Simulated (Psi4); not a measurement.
# SiH4O4 (orthosilicic acid): B3LYP/6-31G(d) (Cartesian functions), part 2 of 2

Psi4 1.11. Earlier steps stand in the parts before.

**3. The doublet cation: energy and forces at UB3LYP/6-31G(d) (Cartesian functions)**

Contents of h4o4si.json:

```json
{
  "schema_name": "qcschema_input",
  "schema_version": 1,
  "molecule": {
    "schema_name": "qcschema_molecule",
    "schema_version": 2,
    "symbols": ["O", "Si", "O", "O", "O", "H", "H", "H", "H"],
    "geometry": [-1.8312391, 1.46708888, -1.99849876, 1.89e-05, 5.669e-05, -7.559e-05, 2.88676453, 0.81953643, -0.70326158, -0.08152279, -3.07889298, -0.11319459, -0.97396484, 0.79249444, 2.81467147, -1.20840427, 1.6435893, -3.689369, 4.20705948, -0.25543428, -0.08728645, -1.45138525, -3.88552258, 0.75339601, -1.54728885, 2.4971219, 3.02363739],
    "molecular_charge": 1,
    "molecular_multiplicity": 2,
    "fix_symmetry": "c1"
  },
  "driver": "gradient",
  "model": {
    "method": "b3lyp",
    "basis": "6-31G*"
  },
  "keywords": {
    "reference": "uks",
    "puream": false,
    "e_convergence": 1e-09,
    "d_convergence": 1e-08,
    "scf_type": "pk",
    "dft_radial_points": 99,
    "dft_spherical_points": 590,
    "maxiter": 100,
    "scf_properties": ["DIPOLE", "MAYER_INDICES", "LOWDIN_CHARGES"]
  }
}
```

Run with:

```bash
$ psi4 --qcschema h4o4si.json -n 1 --memory 2200MB
```

stdout:

```text
Psi4 1.11 release

gradient() will perform analytic gradient computation.

   => Loading Basis Set <=

    Name: 6-31G*
    Role: ORBITAL
    Keyword: BASIS

         ---------------------------------------------------------
                                   SCF
                              UKS Reference
                        1 Threads,   2098 MiB Core
         ---------------------------------------------------------

  ==> Geometry <==

    Molecular point group: c1
    Full point group: C1

    Geometry (in Bohr), charge = 1, multiplicity = 2:

       Center              X                  Y                   Z               Mass
    ------------   -----------------  -----------------  -----------------  -----------------
         O           -1.831250709109     1.467037148509    -1.998433462313    15.994914619570
         SI           0.000007290891     0.000004958509    -0.000010292313    27.976926534650
         O            2.886752920891     0.819484698509    -0.703196282313    15.994914619570
[... 5 lines of this table left out ...]
         H           -1.547300459109     2.497070168509     3.023702687687     1.007825032230

  Running in c1 symmetry.

  Rotational constants: A =      0.13812  B =      0.13812  C =      0.12358 [cm^-1]
  Rotational constants: A =   4140.79495  B =   4140.76981  C =   3704.82868 [MHz]
  Nuclear repulsion =  269.977267110290200

  Charge       = 1
  Multiplicity = 2
  Electrons    = 49
  Nalpha       = 25
  Nbeta        = 24

  ==> Algorithm <==

  SCF Algorithm Type is PK.
  DIIS enabled.
  MOM disabled.
  Fractional occupation disabled.
  Guess Type is SAD.
  Energy threshold   = 1.00e-09
  Density threshold  = 1.00e-08
  Integral threshold = 1.00e-12

  ==> Primary Basis <==

  Basis Set: 6-31G*
    Blend: 6-31G*
    Number of shells: 40
    Number of basis functions: 87
    Number of Cartesian functions: 87
    Spherical Harmonics?: false
    Max angular momentum: 2

  ==> DFT Potential <==

   => LibXC <=

    Version 7.1.2

   => Composite Functional: B3LYP <=

    B3LYP Hyb-GGA Exchange-Correlation Functional

    Deriv               =              1
    GGA                 =           TRUE
    Meta                =          FALSE

    Exchange Hybrid     =           TRUE
    MP2 Hybrid          =          FALSE

   => Exchange Functionals <=

    0.0800   Slater exchange
    0.7200         Becke 88

   => Exact (HF) Exchange <=

    0.2000               HF

   => Correlation Functionals <=

    0.1900   Vosko, Wilk & Nusair (VWN5_RPA)
    0.8100   Lee, Yang & Parr

   => LibXC Density Thresholds  <==

    XC_HYB_GGA_XC_B3LYP:  1.00E-15

   => Molecular Quadrature <=

    Radial Scheme          =       TREUTLER
    Pruning Scheme         =           NONE
    Nuclear Scheme         =       TREUTLER

    Blocking Scheme        =         OCTREE
    BS radius alpha        =              1
    Pruning alpha          =              1
    Radial Points          =             99
    Spherical Points       =            590
    Total Points           =         500274
    Total Blocks           =           3551
    Max Points             =            256
    Max Functions          =             85
    Weights Tolerance      =       1.00E-15

  ==> Integral Setup <==

  Using in-core PK algorithm.
   Calculation information:
      Number of atoms:                   9
      Number of AO shells:              40
      Number of primitives:            103
      Number of atomic orbitals:        87
      Number of basis functions:        87

      Integral cutoff                 1.00e-12
      Number of threads:                 1

  Performing in-core PK
  Using 14657412 doubles for integral storage.
  We computed 313247 shell quartets total.
  Whereas there are 336610 unique shell quartets.

  ==> DiskJK: Disk-Based J/K Matrices <==

    J tasked:                  Yes
    K tasked:                  Yes
    wK tasked:                  No
    Memory [MiB]:              535
    Schwarz Cutoff:          1E-12

  Cached 100.0% of DFT collocation blocks in 1.013 [GiB].

  Minimum eigenvalue in the overlap matrix is 8.8840168939E-03.
  Reciprocal condition number of the overlap matrix is 1.4211981185E-03.
    Using symmetric orthogonalization.

  ==> Pre-Iterations <==

  SCF Guess: Superposition of Atomic Densities via on-the-fly atomic UHF (no occupation information).

   -------------------------
    Irrep   Nso     Nmo
   -------------------------
     A         87      87
   -------------------------
    Total      87      87
   -------------------------

  ==> Iterations <==

                        Total Energy        Delta E     RMS |[F,P]|

   @UKS iter SAD:  -592.33023423572126   -5.92330e+02   0.00000e+00
   @UKS iter   1:  -592.24553413509682    8.47001e-02   1.07582e-02 DIIS/ADIIS
   @UKS iter   2:  -591.91797644752546    3.27558e-01   1.50549e-02 DIIS/ADIIS
   @UKS iter   3:  -592.48888518183867   -5.70909e-01   4.69195e-03 DIIS/ADIIS
   @UKS iter   4:  -592.54440912397422   -5.55239e-02   2.40568e-03 DIIS/ADIIS
   @UKS iter   5:  -592.56306082035360   -1.86517e-02   1.80380e-04 DIIS/ADIIS
   @UKS iter   6:  -592.56316795752343   -1.07137e-04   1.38868e-04 DIIS/ADIIS
   @UKS iter   7:  -592.56323628649625   -6.83290e-05   6.86069e-05 DIIS
   @UKS iter   8:  -592.56324564327497   -9.35678e-06   6.20248e-05 DIIS
   @UKS iter   9:  -592.56326235211350   -1.67088e-05   3.33016e-05 DIIS
   @UKS iter  10:  -592.56326595650387   -3.60439e-06   2.65499e-05 DIIS
   @UKS iter  11:  -592.56326919281685   -3.23631e-06   1.42435e-05 DIIS
   @UKS iter  12:  -592.56327040223516   -1.20942e-06   3.92980e-06 DIIS
   @UKS iter  13:  -592.56327051593792   -1.13703e-07   9.44696e-07 DIIS
   @UKS iter  14:  -592.56327052628978   -1.03519e-08   3.76918e-07 DIIS
   @UKS iter  15:  -592.56327052698202   -6.92239e-10   4.75858e-08 DIIS
   @UKS iter  16:  -592.56327052699135   -9.32232e-12   2.73359e-08 DIIS
   @UKS iter  17:  -592.56327052699464   -3.29692e-12   9.71447e-09 DIIS
  Energy and wave function converged.

  ==> Post-Iterations <==

   Electrons on quadrature grid:
      Nalpha   =   25.0000004197 ; deviation = 4.197e-07
      Nbeta    =   24.0000002242 ; deviation = 2.242e-07
      Ntotal   =   49.0000006439 ; deviation = 6.439e-07

   @Spin Contamination Metric:   6.113390544E-03
   @S^2 Expected:                7.500000000E-01
   @S^2 Observed:                7.561133905E-01
   @S   Expected:                5.000000000E-01
   @S   Observed:                5.000000000E-01

    Orbital Energies [Eh]
    ---------------------

    Alpha Occupied:

       1A    -66.455359     2A    -19.429913     3A    -19.429871
       4A    -19.429708     5A    -19.429685     6A     -5.593087
       7A     -3.952745     8A     -3.952538     9A     -3.952455
[... 4 lines of this table left out ...]
      22A     -0.619200    23A     -0.605028    24A     -0.593900
      25A     -0.584865

    Alpha Virtual:

      26A     -0.186485    27A     -0.126692    28A     -0.123705
      29A     -0.122370    30A     -0.049552    31A     -0.048539
      32A     -0.037028    33A     -0.011059    34A      0.075831
[... 17 lines of this table left out ...]
      86A      3.473136    87A      3.473859

    Beta Occupied:

       1A    -66.455597     2A    -19.422958     3A    -19.422920
       4A    -19.422805     5A    -19.422785     6A     -5.593417
       7A     -3.953008     8A     -3.952994     9A     -3.952843
[... 4 lines of this table left out ...]
      22A     -0.585077    23A     -0.571899    24A     -0.544706

    Beta Virtual:

      25A     -0.498252    26A     -0.183189    27A     -0.119839
      28A     -0.119538    29A     -0.118862    30A     -0.046827
      31A     -0.045423    32A     -0.030448    33A     -0.007709
[... 17 lines of this table left out ...]
      85A      3.478710    86A      3.483924    87A      3.484351

    Final Occupation by Irrep:
              A
    DOCC [    24 ]
    SOCC [     1 ]
    NA   [    25 ]
    NB   [    24 ]

  @UKS Final Energy:  -592.56327052699464

   => Energetics <=

    Nuclear Repulsion Energy =            269.9772671102901995
    One-Electron Energy =               -1343.4754851047198372
    Two-Electron Energy =                 526.6564627222999206
    DFT Exchange-Correlation Energy =     -45.7215152548650750
    Empirical Dispersion Energy =           0.0000000000000000
    VV10 Nonlocal Energy =                  0.0000000000000000
    Total Energy =                       -592.5632705269946428

  UHF NO Occupations:
  HONO-2 :   23  A 1.9992169
  HONO-1 :   24  A 1.9985631
  HONO-0 :   25  A 1.0000000
  LUNO+0 :   26  A 0.0014369
  LUNO+1 :   27  A 0.0007831
  LUNO+2 :   28  A 0.0005464
  LUNO+3 :   29  A 0.0000489

Computation Completed

Properties will be evaluated at   0.000000,   0.000000,   0.000000 [a0]

Properties computed using the SCF density matrix

 Multipole Moments:

 ------------------------------------------------------------------------------------
     Multipole            Electronic (a.u.)      Nuclear  (a.u.)        Total (a.u.)
 ------------------------------------------------------------------------------------

 L = 1.  Multiply by 2.5417464519 to convert [e a0] to [Debye]
 Dipole X            :          0.0206980           -0.0000323            0.0206657
 Dipole Y            :          0.0171402           -0.0002244            0.0169158
 Dipole Z            :          0.0225609            0.0003169            0.0228778
 Magnitude           :                                                    0.0351655

 ------------------------------------------------------------------------------------
  Lowdin Charges: (a.u.)
   Center  Symbol    Alpha    Beta     Spin     Total
       1     O     4.34789  4.08116  0.26673 -0.42905
       2    SI     6.46876  6.52457 -0.05581  1.00666
       3     O     4.34221  4.07219  0.27002 -0.41440
[... 5 lines of this table left out ...]
       9     H     0.28772  0.29267 -0.00495  0.41961

  Total alpha = 25.00000, Total beta = 24.00000, Total charge =  1.00000

  Mayer Bond Indices:

  Total Bond Index:
  Irrep: 1 Size: 9 x 9

                 1                   2                   3                   4                   5

    1     0.00000000000000     1.07397280133857     0.08448104633841     0.08548990647557     0.14128049128938
    2     1.07397280133857     0.00000000000000     1.07064894048962     1.07389952650636     1.07066175298892
    3     0.08448104633841     1.07064894048962     0.00000000000000     0.14136034920984     0.10154376114205
[... 5 lines of this table left out ...]
    9     0.00200546975617     0.01730801805043    -0.00087111100665     0.00366716302275     0.71129974500500

                 6                   7                   8                   9

    1     0.70868096997453     0.00366835624444     0.00083707152156     0.00200546975617
    2     0.01814813559578     0.01730801643997     0.01814471473511     0.01730801805043
    3     0.00286214830130     0.71129743911322     0.00258664085837    -0.00087111100665
[... 5 lines of this table left out ...]
    9     0.00001733973328    -0.00003459572022     0.00001568670920     0.00000000000000

  Alpha Contribution:
  Irrep: 1 Size: 9 x 9

                 1                   2                   3                   4                   5

    1     0.00000000000000     0.52453601606359     0.00159511829076     0.00389617827943     0.00198468157061
    2     0.52453601606359     0.00000000000000     0.52427504208718     0.52448220820843     0.52428610929158
    3     0.00159511829076     0.52427504208718     0.00000000000000     0.00198485555292     0.00380872698592
[... 5 lines of this table left out ...]
    9     0.00104617864851     0.00856923139692    -0.00025261696317     0.00180031631670     0.35255958515992

                 6                   7                   8                   9

    1     0.35253685060039     0.00180082322863    -0.00031885743108     0.00104617864851
    2     0.00850065044420     0.00856898862074     0.00849907507634     0.00856923139692
    3     0.00094796250272     0.35255818428428     0.00171417500243    -0.00025261696317
[... 5 lines of this table left out ...]
    9     0.00001435430476    -0.00001672469907     0.00001090965530     0.00000000000000

  Beta Contribution:
  Irrep: 1 Size: 9 x 9

                 1                   2                   3                   4                   5

    1     0.00000000000000     0.54943678527499     0.08288592804765     0.08159372819614     0.13929580971877
    2     0.54943678527499     0.00000000000000     0.54637389840244     0.54941731829793     0.54637564369734
    3     0.08288592804765     0.54637389840244     0.00000000000000     0.13937549365693     0.09773503415613
[... 5 lines of this table left out ...]
    9     0.00095929110766     0.00873878665351    -0.00061849404348     0.00186684670605     0.35874015984508

                 6                   7                   8                   9

    1     0.35614411937415     0.00186753301580     0.00115592895265     0.00095929110766
    2     0.00964748515158     0.00873902781922     0.00964563965877     0.00873878665351
    3     0.00191418579858     0.35873925482894     0.00087246585593    -0.00061849404348
[... 5 lines of this table left out ...]
    9     0.00000298542852    -0.00001787102115     0.00000477705390     0.00000000000000

  Atomic Valences:

 #  #
 Irrep: 1
      1:    2.100416112938633
      2:    4.360091906144755
      3:    2.113909214446151
      4:    2.100434217368830
      5:    2.113874458333020
      6:    0.733110714157353
      7:    0.733406401212435
      8:    0.733101110655392
      9:    0.733407715549956

	total time  =         39 seconds =       0.65 minutes

         ------------------------------------------------------------
                                   SCF GRAD
         ------------------------------------------------------------

  ==> Geometry <==

    Molecular point group: c1
    Full point group: C1

    Geometry (in Bohr), charge = 1, multiplicity = 2:

       Center              X                  Y                   Z               Mass
    ------------   -----------------  -----------------  -----------------  -----------------
         O           -1.831250709109     1.467037148509    -1.998433462313    15.994914619570
         SI           0.000007290891     0.000004958509    -0.000010292313    27.976926534650
         O            2.886752920891     0.819484698509    -0.703196282313    15.994914619570
[... 5 lines of this table left out ...]
         H           -1.547300459109     2.497070168509     3.023702687687     1.007825032230

  Nuclear repulsion =  269.977267110290200

  ==> Basis Set <==

  Basis Set: 6-31G*
    Blend: 6-31G*
    Number of shells: 40
    Number of basis functions: 87
    Number of Cartesian functions: 87
    Spherical Harmonics?: false
    Max angular momentum: 2

  ==> DirectJKGrad: Integral-Direct SCF Gradients <==

    Gradient:                    1
    J tasked:                  Yes
    K tasked:                  Yes
    wK tasked:                  No
    Integrals threads:           1
    Schwarz Cutoff:          1E-12

  ==> DFT Potential <==

   => LibXC <=

    Version 7.1.2

   => Composite Functional: B3LYP <=

    B3LYP Hyb-GGA Exchange-Correlation Functional

    Deriv               =              1
    GGA                 =           TRUE
    Meta                =          FALSE

    Exchange Hybrid     =           TRUE
    MP2 Hybrid          =          FALSE

   => Exchange Functionals <=

    0.0800   Slater exchange
    0.7200         Becke 88

   => Exact (HF) Exchange <=

    0.2000               HF

   => Correlation Functionals <=

    0.1900   Vosko, Wilk & Nusair (VWN5_RPA)
    0.8100   Lee, Yang & Parr

   => LibXC Density Thresholds  <==

    XC_HYB_GGA_XC_B3LYP:  1.00E-15

   => Molecular Quadrature <=

    Radial Scheme          =       TREUTLER
    Pruning Scheme         =           NONE
    Nuclear Scheme         =       TREUTLER

    Blocking Scheme        =         OCTREE
    BS radius alpha        =              1
    Pruning alpha          =              1
    Radial Points          =             99
    Spherical Points       =            590
    Total Points           =         500274
    Total Blocks           =           3551
    Max Points             =            256
    Max Functions          =             85
    Weights Tolerance      =       1.00E-15

  -Total Gradient:
     Atom            X                  Y                   Z
    ------   -----------------  -----------------  -----------------
       1        0.008188897432     0.012831531062    -0.005979899991
       2       -0.002187226814    -0.001880182380    -0.002433571566
       3        0.003608482932    -0.009713556783     0.006624258697
[... 5 lines of this table left out ...]
       9        0.004360914020    -0.019576756780    -0.008971946223

	total time  =          7 seconds =       0.12 minutes

    Psi4 run time: 0:00:46.54
```

It took 48 s on 1 thread of AMD EPYC 7B13 (Zen 3), shared host; peak memory 1.4 GiB.

**4. Results**

What follows sums up all 2 parts.

At B3LYP/6-31G* (Cartesian functions):

| quantity | value |
| --- | --- |
| singlet SiH4O4: total energy | -592.96673 Eh |
| singlet SiH4O4: dipole moment | 0.00 D |
| singlet SiH4O4: HOMO energy | -8.41 eV |
| singlet SiH4O4: LUMO energy | 0.87 eV |
| singlet SiH4O4: HOMO–LUMO gap | 9.27 eV |
| doublet cation: total energy | -592.56327 Eh |
| doublet cation: HOMO energy (highest over α and β) | -14.82 eV |
| doublet cation: LUMO energy (lowest over α and β) | -13.56 eV |
| doublet cation: ⟨S²⟩ | 0.756 |
| doublet cation: largest force on an atom | 1.217 eV/Å |
| vertical ionisation energy (to the doublet cation) | 10.979 eV |

What this shows: Removing an electron at fixed nuclei costs 10.98 eV (253 kcal/mol). The negative HOMO energy of the first species, 8.41 eV, lies 2.57 eV below that difference.
